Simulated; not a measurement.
**Te3Ru: a trial structure relaxed**

The task: take a trial cell of Te3Ru to zero force and stress.

Computed with an electronic-structure code (DFT PBE, scalar-relativistic, plane waves, PAW, unless a step's input says otherwise).

## 1. The starting structure

Symmetry: Cmmm, No. 65, orthorhombic system. Conventional cell: a = 3.534 Å, b = 5.532 Å, c = 11.071 Å, α = 90.00°, β = 90.00°, γ = 90.00°. Around Te (site symmetry mm2) lie 2 Ru at 3.25 Å and 6 Te at 3.28 to 3.31 Å. Te (site symmetry mmm) has 10 Te at 3.28 to 3.53 Å as nearest neighbours. Ru (site symmetry mmm) is surrounded by 4 Te at 3.25 Å and 6 Ru at 3.28 to 3.53 Å.

Coordinates:

```xyz
4
Lattice="1.7671 -2.7662 0.0000 1.7671 2.7662 0.0000 0.0000 0.0000 11.0708" Properties=species:S:1:pos:R:3 pbc="T T T"
Te    1.7671    0.0000    8.3397
Te    0.0000    0.0000    5.5354
Te    1.7671    0.0000    2.7311
Ru    0.0000    0.0000    0.0000
```

Recipe of the guess: species swapped into a database cell of Cu3Ni (Cmmm, No. 65), with Te on the Cu sites and Ru on the Ni sites. Its size is a rough estimate.

## 2. Probe: one point on a coarse mesh

Input file input.yaml:

```yaml
crystal:
  lattice:
    - [1.76705454, -2.76621634, 0.0]
    - [1.76705454, 2.76621634, 0.0]
    - [0.0, 0.0, 11.07079614]
  atoms:
    - { symbol: Te, position: [0.5, 0.5, 0.75330877] }
    - { symbol: Te, position: [0.0, 0.0, 0.5] }
    - { symbol: Te, position: [0.5, 0.5, 0.24669123] }
    - { symbol: Ru, position: [0.0, 0.0, 0.0] }
basis:
  ecutwfc: 420
kpoints:
  mp_grid: { grid: [6, 6, 2] }
hamiltonian:
  xc: pbe
scf:
  occupations: { method: gaussian, width: 0.1 }
  lower_state_search: "off"
output:
  forces: true
  stress: true
  eigenvalues: true
```

On the command line:

```console
$ dft run input.yaml --threads 1 --pin off --max-ram 2560MiB --backend cpu --events-out ev --progress --plain --runs-dir out
```

Output, shortened:

```text
[...]
SCF converged after 8 iterations
Free energy (F): -26814.901326 eV
[...]
E sigma→0 (E₀):  -26814.885290 eV
Entropy (-TS):   -0.032072 eV (-8.018 meV/atom)
Fermi energy:    11.448884 eV
[...]
--- Forces (eV/Å), atoms counted from 1 ---
  atom   1  Te     0.00000000     0.00000000     2.07895801
  atom   2  Te    -0.00000000     0.00000000     0.00000000
  atom   3  Te     0.00000000     0.00000000    -2.07895801
  atom   4  Ru    -0.00000000     0.00000000     0.00000000
[...]
--- Stress (GPa, compression-positive) ---
       -7.852978       0.000000       0.000000
        0.000000      -5.908479       0.000000
        0.000000       0.000000     -11.436759
  P = ⅓ Tr σ = -8.3994 GPa (-83.994 kbar)
--- Band table (eV; the first three rows and the last of 26) ---
[...]
```

Wall time 8.6 s (1 thread of Arm Neoverse N1, shared host); peak memory 0.39 GiB.

The probe gives pressure -8.4 GPa, largest force 2.08 eV/Å, gap on this mesh none (metal). A guess like this is first relaxed loosely on the coarse mesh.

## 3. A loose first relaxation

Changes to input.yaml since step 2:

```diff
@@ -23 +23,6 @@
   eigenvalues: true
+relax:
+  adjacent_minimum: "off"
+  f_tol: 0.04
+  max_steps: 70
+  cell: { stress_tol: 0.4 }
```

On the command line:

```console
$ dft run input.yaml --threads 1 --pin off --max-ram 2560MiB --backend cpu --events-out ev --progress --plain --runs-dir out
```

Output:

```text
Warning: RAYON_NUM_THREADS=1 ignored (pool sized by the plan → 1); use --threads N
Engine: dft, aarch64-unknown-linux-gnu
Pseudopotentials: kind: paw
Pseudopotential: Te, paw, valence charge 16, recommended cutoff 420 eV (normal), Te.paw
Pseudopotential: Ru, paw, valence charge 16, recommended cutoff 420 eV (normal), Ru.paw
Functional definition: PBE
  parameter kappa = 0.804
  parameter beta = 0.06672455060314922
  exchange = pbe_x(kappa = kappa, mu = beta*pi^2/3)
  correlation = pbe_c(beta = beta)
Crystal: 4 atoms, lattice volume = 108.229 Å³
Basis set: ecut = 420 eV, 2117 PW (Γ), exchange–correlation on 48×48×150 points (8 copies of the dense FFT grid, shifted against one another)
Bands: 39, of which v1, the nominal top of the filled ones, is band 32 counted from 1 (31 counted from 0)
Symmetry: 8 space group operations
Space group: Cmmm (ITA 65), of the structure as read, at distance tolerance 4.8e-5 Å
k-points: 26 of 72
Non-local potential: Te, projectors of the file, l = 0: 2, l = 1: 2, l = 2: 2, l = 3: 2
Non-local potential: Ru, projectors of the file, l = 0: 3, l = 1: 2, l = 2: 2, l = 3: 1
PAW form: soft (Blöchl's): semilocal exchange-correlation on the pseudo side does not see the compensation charge
PAW one-centre angular grid: Te, 590 points (default); XC on 64 Gauss nodes
PAW one-centre angular grid: Ru, 590 points (default); XC on 64 Gauss nodes
Initial density: superposition of atomic densities (neutral atoms: chi_scale 0, normalization atom), corrected by the library's trained network
Initial wavefunctions: pseudopotential atomic-orbital guess
Functional: x = pbe(κ = 0.804, μ = 0.2195149727645171), c = pbe(β = 0.06672455060314922)
SCF iter   1: F=—  HF=-26814.912253 eV  |F-HF|=—  |Δ(HF+E_count)|=         —  Δρ=8.00e-3  dr2=6.77e-2  ethr=1.77e-3  ⟨swp⟩=7.2  Hψ=4098  notcnv=0
preconditioner: auto → Kerker (q_TF=auto, 2.500 Å⁻¹)  [metal: Δε(μ)=0.015 eV  Ē_g=6.938 eV  σ=0.100 eV  W_gap=0.08  n_scr=34 (ndim 8)  ℏωp=18.2 eV  f_vac=0.000  D(μ)=5.43/eV (n_scr^D=52)]
SCF iter   2: F=—  HF=-26814.904311 eV  |F-HF|=—  |Δ(HF+E_count)|=   7.94e-3  Δρ=2.99e-3  dr2=2.34e-2  ethr=1.06e-4  ⟨swp⟩=1.5  Hψ=1248  notcnv=0  defer=1
SCF iter   3: F=—  HF=-26814.901824 eV  |F-HF|=—  |Δ(HF+E_count)|=   2.49e-3  Δρ=9.52e-4  dr2=5.59e-3  ethr=3.65e-5  ⟨swp⟩=1.0  Hψ=980  notcnv=0  defer=1
SCF iter   4: F=—  HF=-26814.901326 eV  |F-HF|=—  |Δ(HF+E_count)|=   4.99e-4  Δρ=3.46e-4  dr2=9.82e-4  ethr=8.74e-6  ⟨swp⟩=1.1  Hψ=982  notcnv=0  defer=1
SCF iter   5: F=—  HF=-26814.901277 eV  |F-HF|=—  |Δ(HF+E_count)|=   4.81e-5  Δρ=1.59e-4  dr2=4.58e-5  ethr=1.53e-6  ⟨swp⟩=1.7  Hψ=1027  notcnv=0  defer=1
SCF iter   6: F=—  HF=-26814.901326 eV  |F-HF|=—  |Δ(HF+E_count)|=   4.85e-5  Δρ=4.63e-5  dr2=3.80e-6  ethr=7.16e-8  ⟨swp⟩=2.0  Hψ=1201  notcnv=0  defer=1
SCF iter   7: F=—  HF=-26814.901326 eV  |F-HF|=—  |Δ(HF+E_count)|=   6.08e-8  Δρ=1.60e-5  dr2=4.53e-7  ethr=5.94e-9  ⟨swp⟩=2.0  Hψ=1297  notcnv=0  defer=1
SCF iter   8: F=-26814.901326 eV  HF=-26814.901326 eV  |F-HF|=9.33e-9  |Δ(HF+E_count)|=   2.62e-8  Δρ=3.17e-6  dr2=2.16e-8  ethr=1.56e-10  ⟨swp⟩=9.5  Hψ=4250  notcnv=0
SCF 1 converged in 8 iterations: F = -26814.901326 eV  dr2 = 2.16e-8
relax step   1: F+E_penalty+E_count = -26814.90132583 eV  Δ(F+E_penalty+E_count) = +0.000e0 eV  max|allowed force component| = 2.079e0 eV/Å  Δτ_max = 0.0000 Å  P = -8.399 GPa  Ω = 108.229 Å³  (8 SCF iters, dr2 threshold 1.00e-7 eV, accepted)
Crystal: 4 atoms, lattice volume = 101.349 Å³
Basis set: ecut = 420 eV, 1971 PW (Γ), exchange–correlation on 48×48×150 points (8 copies of the dense FFT grid, shifted against one another)
Initial density: handed on by an earlier stage of this run
Initial wavefunctions: those handed on with the density
iter 1 solved again at ethr=1.51e-4 eV; its pass at ethr=3.10e-3 eV (dr2=9.69e-2 eV) is discarded
SCF iter   1: F=—  HF=-26816.087749 eV  |F-HF|=—  |Δ(HF+E_count)|=         —  Δρ=8.87e-3  dr2=9.36e-2  ethr=1.51e-4  ⟨swp⟩=2.0  Hψ=5679  notcnv=0
preconditioner: auto → Kerker (q_TF=auto, 2.527 Å⁻¹)  [metal: Δε(μ)=0.021 eV  Ē_g=7.381 eV  σ=0.100 eV  W_gap=0.12  n_scr=34 (ndim 8)  ℏωp=18.8 eV  f_vac=0.000  D(μ)=6.13/eV (n_scr^D=64)]
SCF iter   2: F=—  HF=-26816.079095 eV  |F-HF|=—  |Δ(HF+E_count)|=   8.65e-3  Δρ=4.69e-3  dr2=3.71e-2  ethr=1.46e-4  ⟨swp⟩=1.0  Hψ=1014  notcnv=0
SCF iter   3: F=—  HF=-26816.074627 eV  |F-HF|=—  |Δ(HF+E_count)|=   4.47e-3  Δρ=1.08e-3  dr2=2.77e-3  ethr=5.80e-5  ⟨swp⟩=1.0  Hψ=1015  notcnv=0
SCF iter   4: F=—  HF=-26816.074567 eV  |F-HF|=—  |Δ(HF+E_count)|=   5.92e-5  Δρ=3.65e-4  dr2=9.54e-5  ethr=4.32e-6  ⟨swp⟩=1.8  Hψ=1068  notcnv=0
SCF iter   5: F=—  HF=-26816.074592 eV  |F-HF|=—  |Δ(HF+E_count)|=   2.50e-5  Δρ=1.52e-4  dr2=3.20e-5  ethr=1.49e-7  ⟨swp⟩=2.0  Hψ=1266  notcnv=0
SCF iter   6: F=—  HF=-26816.074591 eV  |F-HF|=—  |Δ(HF+E_count)|=   1.68e-6  Δρ=4.70e-5  dr2=2.39e-6  ethr=5.00e-8  ⟨swp⟩=1.0  Hψ=1014  notcnv=0
SCF iter   7: F=-26816.074591 eV  HF=-26816.074591 eV  |F-HF|=1.18e-7  |Δ(HF+E_count)|=   1.58e-7  Δρ=1.26e-5  dr2=1.93e-7  ethr=6.25e-10  ⟨swp⟩=7.3  Hψ=4704  notcnv=0
SCF 2 converged in 7 iterations: F = -26816.074591 eV  dr2 = 1.93e-7
relax step   2: F+E_penalty+E_count = -26816.07459051 eV  Δ(F+E_penalty+E_count) = -1.173e0 eV  max|allowed force component| = 2.013e0 eV/Å  Δτ_max = 0.1950 Å  P = -6.511 GPa  Ω = 101.349 Å³  energy of the carried Pulay correction = +1.392e-3 eV  (7 SCF iters, dr2 threshold 4.00e-7 eV, accepted)
Crystal: 4 atoms, lattice volume = 96.502 Å³
Basis set: ecut = 420 eV, 1907 PW (Γ), exchange–correlation on 48×48×150 points (8 copies of the dense FFT grid, shifted against one another)
iter 1 solved again at ethr=5.29e-4 eV; its pass at ethr=3.10e-3 eV (dr2=3.38e-1 eV) is discarded
SCF iter   1: F=—  HF=-26816.904517 eV  |F-HF|=—  |Δ(HF+E_count)|=         —  Δρ=1.32e-2  dr2=3.35e-1  ethr=5.29e-4  ⟨swp⟩=1.0  Hψ=5009  notcnv=0
preconditioner: auto → Kerker (q_TF=auto, 2.548 Å⁻¹)  [metal: Δε(μ)=0.015 eV  Ē_g=7.870 eV  σ=0.100 eV  W_gap=0.09  n_scr=34 (ndim 8)  ℏωp=19.3 eV  f_vac=0.000  D(μ)=3.87/eV (n_scr^D=38)]
SCF iter   2: F=—  HF=-26816.888435 eV  |F-HF|=—  |Δ(HF+E_count)|=   1.61e-2  Δρ=5.43e-3  dr2=8.97e-2  ethr=5.23e-4  ⟨swp⟩=1.0  Hψ=1016  notcnv=0
SCF iter   3: F=—  HF=-26816.884163 eV  |F-HF|=—  |Δ(HF+E_count)|=   4.27e-3  Δρ=1.34e-3  dr2=5.30e-3  ethr=1.40e-4  ⟨swp⟩=1.0  Hψ=1014  notcnv=0
SCF iter   4: F=—  HF=-26816.883798 eV  |F-HF|=—  |Δ(HF+E_count)|=   3.65e-4  Δρ=2.98e-4  dr2=2.52e-4  ethr=8.27e-6  ⟨swp⟩=1.8  Hψ=1069  notcnv=0
SCF iter   5: F=—  HF=-26816.883784 eV  |F-HF|=—  |Δ(HF+E_count)|=   1.32e-5  Δρ=1.09e-4  dr2=1.71e-5  ethr=3.93e-7  ⟨swp⟩=2.0  Hψ=1798  notcnv=0
SCF iter   6: F=—  HF=-26816.883782 eV  |F-HF|=—  |Δ(HF+E_count)|=   2.77e-6  Δρ=2.95e-5  dr2=1.27e-6  ethr=2.68e-8  ⟨swp⟩=2.1  Hψ=1319  notcnv=0
SCF iter   7: F=-26816.883781 eV  HF=-26816.883782 eV  |F-HF|=1.21e-7  |Δ(HF+E_count)|=   1.32e-7  Δρ=1.22e-5  dr2=1.74e-7  ethr=6.25e-10  ⟨swp⟩=7.2  Hψ=4709  notcnv=0
SCF 3 converged in 7 iterations: F = -26816.883781 eV  dr2 = 1.74e-7
relax step   3: F+E_penalty+E_count = -26816.88378145 eV  Δ(F+E_penalty+E_count) = -8.092e-1 eV  max|allowed force component| = 1.133e0 eV/Å  Δτ_max = 0.1936 Å  P = -2.012 GPa  Ω = 96.502 Å³  energy of the carried Pulay correction = +2.429e-3 eV  (7 SCF iters, dr2 threshold 4.00e-7 eV, accepted)
[... from here on, the SCF cycles and remarks between the steps are left out ...]
relax step   4: F+E_penalty+E_count = -26817.06190391 eV  Δ(F+E_penalty+E_count) = -1.781e-1 eV  max|allowed force component| = 2.498e-1 eV/Å  Δτ_max = 0.1326 Å  P = +1.018 GPa  Ω = 96.073 Å³  energy of the carried Pulay correction = +2.523e-3 eV  (7 SCF iters, dr2 threshold 4.00e-7 eV, accepted)
relax step   5: F+E_penalty+E_count = -26817.15760577 eV  Δ(F+E_penalty+E_count) = -9.570e-2 eV  max|allowed force component| = 4.473e-2 eV/Å  Δτ_max = 0.1077 Å  P = +0.522 GPa  Ω = 99.172 Å³  energy of the carried Pulay correction = +1.852e-3 eV  (7 SCF iters, dr2 threshold 4.00e-7 eV, accepted)
relax step   6: F+E_penalty+E_count = -26817.33221135 eV  Δ(F+E_penalty+E_count) = -1.746e-1 eV  max|allowed force component| = 9.290e-2 eV/Å  Δτ_max = 0.0773 Å  P = +0.453 GPa  Ω = 100.565 Å³  energy of the carried Pulay correction = +1.557e-3 eV  (6 SCF iters, dr2 threshold 4.00e-7 eV, accepted)
relax step   7: F+E_penalty+E_count = -26817.52203634 eV  Δ(F+E_penalty+E_count) = -1.898e-1 eV  max|allowed force component| = 2.007e-2 eV/Å  Δτ_max = 0.0718 Å  P = +1.093 GPa  Ω = 101.237 Å³  energy of the carried Pulay correction = +1.416e-3 eV  (7 SCF iters, dr2 threshold 4.00e-7 eV, accepted)
relax step   8: F+E_penalty+E_count = -26817.70064309 eV  Δ(F+E_penalty+E_count) = -1.786e-1 eV  max|allowed force component| = 1.102e-1 eV/Å  Δτ_max = 0.0370 Å  P = +0.384 GPa  Ω = 102.270 Å³  energy of the carried Pulay correction = +1.200e-3 eV  (6 SCF iters, dr2 threshold 4.00e-7 eV, accepted)
relax step   9: F+E_penalty+E_count = -26817.85666494 eV  Δ(F+E_penalty+E_count) = -1.560e-1 eV  max|allowed force component| = 3.943e-2 eV/Å  Δτ_max = 0.0569 Å  P = +0.911 GPa  Ω = 102.109 Å³  energy of the carried Pulay correction = +1.234e-3 eV  (6 SCF iters, dr2 threshold 4.00e-7 eV, accepted)
relax step  10: F+E_penalty+E_count = -26817.89679625 eV  Δ(F+E_penalty+E_count) = -4.013e-2 eV  max|allowed force component| = 8.925e-3 eV/Å  Δτ_max = 0.0372 Å  P = -0.486 GPa  Ω = 103.606 Å³  energy of the carried Pulay correction = +9.256e-4 eV  (6 SCF iters, dr2 threshold 4.00e-7 eV, accepted)
relax step  11: F+E_penalty+E_count = -26817.90642118 eV  Δ(F+E_penalty+E_count) = -9.625e-3 eV  max|allowed force component| = 1.157e-1 eV/Å  Δτ_max = 0.0049 Å  P = -0.248 GPa  Ω = 104.335 Å³  energy of the carried Pulay correction = +7.768e-4 eV  (6 SCF iters, dr2 threshold 4.00e-7 eV, accepted)
relax step  12: F+E_penalty+E_count = -26817.90677302 eV  Δ(F+E_penalty+E_count) = -3.518e-4 eV  max|allowed force component| = 1.094e-1 eV/Å  Δτ_max = 0.0057 Å  P = -0.250 GPa  Ω = 104.607 Å³  energy of the carried Pulay correction = +7.218e-4 eV  (6 SCF iters, dr2 threshold 4.00e-7 eV, accepted)
relax step  13: F+E_penalty+E_count = -26817.90805605 eV  Δ(F+E_penalty+E_count) = -1.283e-3 eV  max|allowed force component| = 3.550e-3 eV/Å  Δτ_max = 0.0177 Å  P = +0.001 GPa  Ω = 104.978 Å³  energy of the carried Pulay correction = +6.466e-4 eV  (6 SCF iters, dr2 threshold 4.00e-7 eV, accepted)
relax step  14: F+E_penalty+E_count = -26817.98474317 eV  Δ(F+E_penalty+E_count) = -7.669e-2 eV  max|allowed force component| = 7.524e-3 eV/Å  Δτ_max = 0.0000 Å  P = +1.178 GPa  Ω = 104.978 Å³  stress off target by 3.18e0 GPa  SCF on the basis re-selected at this cell (its energy is not comparable with the rows above)  (8 SCF iters)
relax step  15: F+E_penalty+E_count = -26818.00860035 eV  Δ(F+E_penalty+E_count) = -2.386e-2 eV  max|allowed force component| = 2.622e-2 eV/Å  Δτ_max = 0.0110 Å  P = +0.700 GPa  Ω = 105.872 Å³  energy of the carried Pulay correction = -1.948e-4 eV  (6 SCF iters, dr2 threshold 4.00e-7 eV, accepted)
relax step  16: F+E_penalty+E_count = -26818.01265394 eV  Δ(F+E_penalty+E_count) = -4.054e-3 eV  max|allowed force component| = 1.859e-2 eV/Å  Δτ_max = 0.0050 Å  P = -0.115 GPa  Ω = 107.071 Å³  energy of the carried Pulay correction = -4.530e-4 eV  (6 SCF iters, dr2 threshold 4.00e-7 eV, accepted)
iter 1 solved again at ethr=1.10e-7 eV; its pass at ethr=3.10e-3 eV (dr2=7.03e-5 eV) is discarded
SCF iter   1: F=—  HF=-26818.012374 eV  |F-HF|=—  |Δ(HF+E_count)|=         —  Δρ=2.23e-4  dr2=1.33e-6  ethr=1.10e-7  ⟨swp⟩=3.6  Hψ=6804  notcnv=0
preconditioner: auto → Kerker (q_TF=auto, 2.504 Å⁻¹)  [metal: Δε(μ)=0.090 eV  Ē_g=8.177 eV  σ=0.100 eV  W_gap=0.44  n_scr=28 (ndim 8)  ℏωp=18.3 eV  f_vac=0.005  D(μ)=3.70/eV (n_scr^D=28)]
SCF iter   2: F=—  HF=-26818.012890 eV  |F-HF|=—  |Δ(HF+E_count)|=   5.16e-4  Δρ=1.13e-4  dr2=3.35e-7  ethr=2.07e-9  ⟨swp⟩=2.0  Hψ=1553  notcnv=0
SCF iter   3: F=—  HF=-26818.013052 eV  |F-HF|=—  |Δ(HF+E_count)|=   1.62e-4  Δρ=5.26e-6  dr2=5.15e-9  ethr=5.24e-10  ⟨swp⟩=2.0  Hψ=1317  notcnv=0
iter 4 did not close the SCF: its close was put off for the readings that it lacked (scf_convergence_deferred on its scf_iter line)
SCF iter   4: F=-26818.013052 eV  HF=-26818.013052 eV  |F-HF|=5.82e-11  |Δ(HF+E_count)|=   3.00e-7  Δρ=7.86e-7  dr2=1.61e-9  ethr=8.05e-12  ⟨swp⟩=2.0  Hψ=1431  notcnv=0
iter 5 did not close the SCF: its close was put off for the readings that it lacked (scf_convergence_deferred on its scf_iter line)
SCF iter   5: F=-26818.013052 eV  HF=-26818.013052 eV  |F-HF|=1.02e-10  |Δ(HF+E_count)|=  2.91e-10  Δρ=3.70e-7  dr2=6.03e-10  ethr=2.51e-12  ⟨swp⟩=1.5  Hψ=1036  notcnv=0
SCF iter   6: F=-26818.013052 eV  HF=-26818.013052 eV  |F-HF|=3.27e-11  |Δ(HF+E_count)|=  2.07e-10  Δρ=1.14e-7  dr2=5.42e-11  ethr=1.00e-12  ⟨swp⟩=3.6  Hψ=3390  notcnv=0
SCF 17 converged in 6 iterations: F = -26818.013052 eV  dr2 = 5.42e-11
relax step  17: F+E_penalty+E_count = -26818.01305189 eV  Δ(F+E_penalty+E_count) = -3.979e-4 eV  max|allowed force component| = 1.864e-2 eV/Å  Δτ_max = 0.0000 Å  P = -0.117 GPa  Ω = 107.071 Å³  stress off target by 1.55e-1 GPa  SCF on the basis re-selected at this cell (its energy is not comparable with the rows above)  (6 SCF iters)
basis re-selected at this cell: Δ(F+E_penalty+E_count) = -3.979e-4 eV, ΔP = -0.003 GPa vs the last step (what re-selecting the basis moved, of the pressure what is left beyond the Pulay correction that the steps carried, after the strain that the cell walked since its last selection, with what the two solves' SCF thresholds leave and, on support functions, any second-order correction that the steps lacked; it is no measure of the basis error at this ecutwfc). This SCF's stress stands 1.55e-1 GPa from its target on what of the cell is left free (relax.cell.stress_tol is 4.00e-1 GPa) and its largest allowed force component is 1.86e-2 eV/Å (relax.f_tol is 4.00e-2 eV/Å): within both
SCF converged after 6 iterations
Free energy (F): -26818.013052 eV
Harris-Foulkes:  -26818.013052 eV  (|F-HF|=3.27e-11)
Internal energy: -26817.994566 eV  (E = F + TS)
E sigma→0 (E₀):  -26818.003809 eV
Entropy (-TS):   -0.018486 eV (-4.621 meV/atom)
Fermi energy:    11.705914 eV
--- Per-component energies (eV) ---
  E_band       = -905.555635
  E_kinetic    = 1058.816089
  E_local      = -7638.745483  (includes V_loc(G=0)·N_el)
  E_nonlocal   = -584.881200
  E_hartree    = 4087.057034
  E_xc         = -563.289008
  E_vxc        = -551.461225  (∫ρ·V_xc dr)
  E_paw        = -17449.153524  (= ΣΔE_a)
  E_vpaw       = -1363.397841  (= ΣTr[D̂ρ^β])
  E_aug_tail   = -0.000750  (compensation charges beyond the density's cutoff)
  E_ewald      = -5727.797724
  E_smearing   = -0.018486  (= −TS)
  E_closure    = 0.000000  (closes the sum)
  Σ components = -26818.013052   (vs F -26818.013052, Δ=0.00e0)
--- Forces (eV/Å), atoms counted from 1 ---
  atom   1  Te    -0.00000000     0.00000000     0.01863961
  atom   2  Te    -0.00000000     0.00000000     0.00000000
  atom   3  Te     0.00000000     0.00000000    -0.01863961
  atom   4  Ru    -0.00000000     0.00000000     0.00000000
  max |Σ_I F_I| component: 5.61e-28 eV/Å
--- Stress (GPa, compression-positive) ---
       -0.080666      -0.000000      -0.000000
       -0.000000      -0.154782      -0.000000
       -0.000000      -0.000000      -0.116453
  P = ⅓ Tr σ = -0.1173 GPa (-1.173 kbar)
--- Band table (eV; the first three rows and the last of 26) ---
  k-point 0: bands = ["-60.8639", "-30.9096", "-30.8706", "-30.8703", "-26.0810", "-26.0803", "-26.0071", "-26.0066", "-25.9943", "-25.9781", "-25.9732", "-25.9729", "-25.9729", "-25.9727", "-25.3832", "-25.3226", "-25.1630", "-25.1629", "-25.1354", "-2.5968", "-1.5169", "-0.6942", "5.3208", "7.6614", "8.1164", "9.2176", "9.2253", "9.9968", "10.5927", "10.8057", "12.3353", "12.3393", "14.0539", "14.0583", "14.9765", "14.9812", "16.4670", "17.8386", "18.6851"]
  k-point 1: bands = ["-60.8639", "-30.9095", "-30.8706", "-30.8703", "-26.0810", "-26.0803", "-26.0071", "-26.0066", "-25.9943", "-25.9781", "-25.9732", "-25.9729", "-25.9729", "-25.9727", "-25.3832", "-25.3226", "-25.1630", "-25.1629", "-25.1354", "-2.5868", "-1.5649", "-0.6419", "5.1301", "8.1164", "8.6723", "8.9963", "9.2173", "9.2250", "10.5237", "10.8057", "12.3463", "12.3503", "13.9960", "14.0001", "15.0373", "15.0418", "17.7918", "18.2171", "18.2984"]
  k-point 2: bands = ["-60.8622", "-30.9070", "-30.8973", "-30.8680", "-26.0692", "-26.0687", "-26.0110", "-26.0106", "-25.9890", "-25.9786", "-25.9762", "-25.9736", "-25.9731", "-25.9724", "-25.3714", "-25.3266", "-25.1673", "-25.1626", "-25.1307", "-2.2198", "-1.2365", "-0.3596", "5.7323", "7.6592", "7.8588", "8.8084", "9.4374", "9.5686", "10.1164", "10.6381", "11.1565", "11.4730", "13.1979", "13.2401", "14.3586", "14.8804", "16.9591", "18.0469", "18.7115"]
  k-point 25: bands = ["-60.8505", "-30.9672", "-30.9668", "-30.8893", "-26.0433", "-26.0366", "-25.9896", "-25.9893", "-25.9873", "-25.9870", "-25.9814", "-25.9812", "-25.9588", "-25.9427", "-25.3569", "-25.2860", "-25.1786", "-25.1786", "-25.0999", "0.8658", "2.2655", "3.0576", "5.6772", "5.6811", "6.6027", "6.6114", "7.5468", "8.3020", "8.3101", "9.6508", "11.9216", "12.0065", "12.0106", "12.1099", "12.1152", "14.0289", "14.1612", "14.7761", "15.4053"]
--- Relaxed structure (15 steps of the walk, 15 accepted, 2 SCFs on fresh bases) ---
  F+E_penalty+E_count = -26818.01305189 eV   max|allowed force component| = 1.864e-2 eV/Å   (the final SCF, on the basis selected at the relaxed cell)
  cell:  # Å, volume = 107.0713 Å³
    - [2.245231191509674, -2.247209753810937, 0.0]
    - [2.245231191509674, 2.247209753810937, 0.0]
    - [0.0, 0.0, 10.610560681626763]
  atoms:
    - { symbol: Te, position: [0.5, 0.5, 0.8394251013845888] }
    - { symbol: Te, position: [-8.554094825959778e-35, -8.560893972267025e-35, 0.5000000000000001] }
    - { symbol: Te, position: [0.5, 0.5, 0.16057489861541122] }
    - { symbol: Ru, position: [3.345505594697912e-35, 3.338706448390665e-35, 0.0] }
```

It took 2.8 min on 1 thread of Arm Neoverse N1, shared host; peak memory 0.41 GiB.

The steps of the relaxation:

```csv
step,energy from step 1 (eV/cell),largest force component (eV/Å),pressure (GPa),volume (Å³)
1,0.0000,2.0790,-8.40,108.23
2,-1.1733,2.0126,-6.51,101.35
3,-1.9825,1.1334,-2.01,96.50
4,-2.1606,0.2498,1.02,96.07
5,-2.2563,0.0447,0.52,99.17
6,-2.4309,0.0929,0.45,100.56
7,-2.6207,0.0201,1.09,101.24
8,-2.7993,0.1102,0.38,102.27
9,-2.9553,0.0394,0.91,102.11
10,-2.9955,0.0089,-0.49,103.61
11,-3.0051,0.1157,-0.25,104.34
12,-3.0054,0.1094,-0.25,104.61
13,-3.0067,0.0036,0.00,104.98
14,-3.0834,0.0075,1.18,104.98
15,-3.1073,0.0262,0.70,105.87
16,-3.1113,0.0186,-0.11,107.07
17,-3.1117,0.0186,-0.12,107.07
```

Step 1 is the start. Steps 14, 17 each repeat the geometry before them on a plane-wave basis chosen anew, so the energy can jump there without any move.

Lengths and angles in the start's conventional setting:

|  | before | after | change |
| --- | --- | --- | --- |
| a (Å) | 3.534 | 4.490 | +27.1 % |
| b (Å) | 5.532 | 4.494 | -18.8 % |
| c (Å) | 11.071 | 10.611 | -4.2 % |
| volume (Å³/atom) | 27.06 | 26.77 | -1.1 % |
| shortest distance (Å) | 3.253 | 2.819 | -13.4 % |
| space group (0.01 Å) | Cmmm | P4/mmm | changed |

Forces and stress were held to the start's 8 operations: a distortion of lower symmetry was not tested.

(Part 1 of 3 ends here.)
